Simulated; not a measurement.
**CH7AlBFSi: single point from an input written key by key**

Wanted for CH7AlBFSi: a single point from an input written key by key. SMILES: CB(F)[SiH2][AlH2].

Program: the Python package of the program. Level of theory: BHLYP/cc-pVDZ. These are calculated values, not measurements.

**1. The system**

Bond lengths: C1–B2 1.625 Å, B2–F3 1.448 Å, B2–Si4 1.913 Å, Si4–Al5 2.326 Å, C1–H6 1.168 Å, C1–H7 1.071 Å, C1–H8 1.095 Å, Si4–H9 1.480 Å, Si4–H10 1.523 Å, Al5–H11 1.579 Å, Al5–H12 1.582 Å. Angles (14 of 18 angles, heavy atoms first): C1–B2–F3 120.6°, C1–B2–Si4 119.0°, F3–B2–Si4 120.4°, B2–Si4–Al5 115.3°, B2–C1–H6 105.2°, B2–C1–H7 111.5°, B2–C1–H8 110.8°, B2–Si4–H9 107.6°, B2–Si4–H10 107.2°, Al5–Si4–H9 111.3°, Al5–Si4–H10 109.9°, Si4–Al5–H11 117.7°, Si4–Al5–H12 120.7°, H6–C1–H7 109.9°.

The script reads ch7albfsi.yaml:

```yaml
crystal:
  periodic: [false, false, false]
  atoms:
    - { symbol: C, position_ang: [1.11, 0.2811, 1.4059] }
    - { symbol: B, position_ang: [-0.4342, -0.2064, 1.2749] }
    - { symbol: F, position_ang: [-1.2123, -0.5138, 2.4571] }
    - { symbol: Si, position_ang: [-1.1906, -0.4338, -0.4674] }
    - { symbol: Al, position_ang: [0.2023, 0.1423, -2.2386] }
    - { symbol: H, position_ang: [1.1365, 1.3478, 0.9307] }
    - { symbol: H, position_ang: [1.7734, -0.3708, 0.8754] }
    - { symbol: H, position_ang: [1.3903, 0.4091, 2.4562] }
    - { symbol: H, position_ang: [-1.6464, -1.8378, -0.5768] }
    - { symbol: H, position_ang: [-2.4656, 0.3984, -0.517] }
    - { symbol: H, position_ang: [1.5916, -0.6001, -2.3527] }
    - { symbol: H, position_ang: [-0.1782, 1.329, -3.2137] }
basis:
  gaussian: { orbitals: cc-pVDZ }
hamiltonian:
  xc: { name: BHLYP }
output:
  forces: true
```

**2. The script**

deck_ch7albfsi.py reads:

```python
import dft as az
import numpy as np
import pandas as pd


def main() -> None:
    session = az.Session.from_deck('ch7albfsi.yaml')
    rep = session.plan(threads=1).execute().report

    for key in ('converged', 'free_energy_ev', 'reference_energy_ev', 'n_frozen', 'n_occupied', 'n_virtual'):
        print(f'{key:22s} {rep[key]}')
    symbols = ['C', 'B', 'F', 'Si', 'Al', 'H', 'H', 'H', 'H', 'H', 'H', 'H']

    print('forces (eV/A)')
    for symbol, f in zip(symbols, rep['forces_ev_ang']):
        print(f'  {symbol:2s} {f[0]:9.4f} {f[1]:9.4f} {f[2]:9.4f}')
    charges = rep['charge_distribution']
    table = pd.DataFrame({'atom': symbols, 'mulliken': charges['mulliken_charges_e'], 'lowdin': charges['lowdin_charges_e']})
    print(table.round(3).to_string())
    print('dipole (e A):', np.round(charges['dipole_moment_e_ang'], 4) + 0.0)


if __name__ == '__main__':
    main()
```

**3. Launch**

Run with:

```
$ python deck_ch7albfsi.py
```

The program printed:

```text
converged              True
free_energy_ev         -19016.984765375935
reference_energy_ev    -19016.984765375935
n_frozen               0
n_occupied             [27, 27]
n_virtual              [86, 86]
forces (eV/A)
  C    -2.4220    2.0303    0.5625
  B     0.6889   -0.2750    4.0039
  F     1.9904    0.8728   -2.6948
  Si   -2.4923   -0.0720   -0.7875
  Al    0.7977    0.3936   -0.8359
  H     0.1221   -1.7867    0.5966
  H     0.5905   -0.3941   -0.4372
  H     0.3067   -0.1388   -0.0937
  H    -0.0569   -0.3379   -0.0586
  H     0.3184   -0.2341   -0.0064
  H     0.0986   -0.0185   -0.1542
  H     0.0577   -0.0396   -0.0946
   atom  mulliken  lowdin
0     C    -0.172   0.016
1     B     0.232  -0.486
2     F    -0.237   0.209
3    Si     0.045   0.179
4    Al     0.347   0.140
5     H     0.055   0.073
6     H     0.067   0.037
7     H     0.052   0.031
8     H    -0.065  -0.016
9     H    -0.067  -0.019
10    H    -0.132  -0.085
11    H    -0.124  -0.081
dipole (e A): [ 0.2756  0.0738 -0.2143]
```

It took 7.9 s on 1 thread of Arm Neoverse V1, shared host; peak memory 0.33 GiB.

**4. Size and end state of the run**

From the engine's report, whether the script printed it or not:

```tsv
item	value
SCF cycles in all	18
orbitals	113
total energy (eV)	-19016.98477
```

**5. Summary of results**

| quantity | value |
| --- | --- |
| total energy | -19016.9848 eV |
| largest force | 4.072 eV/Å |
| dipole moment | 1.71 D |

What this shows: Forces reach 4.07 eV/Å, so the atoms aren't at rest. What to keep in mind:
- The geometry is a force-field or estimated start, not a minimum of this method, and the basis set is short of its limit.
- The Löwdin charges here are taken after orthogonalising the functions within each atom; they differ from plain Löwdin charges, and their signs can be unphysical.
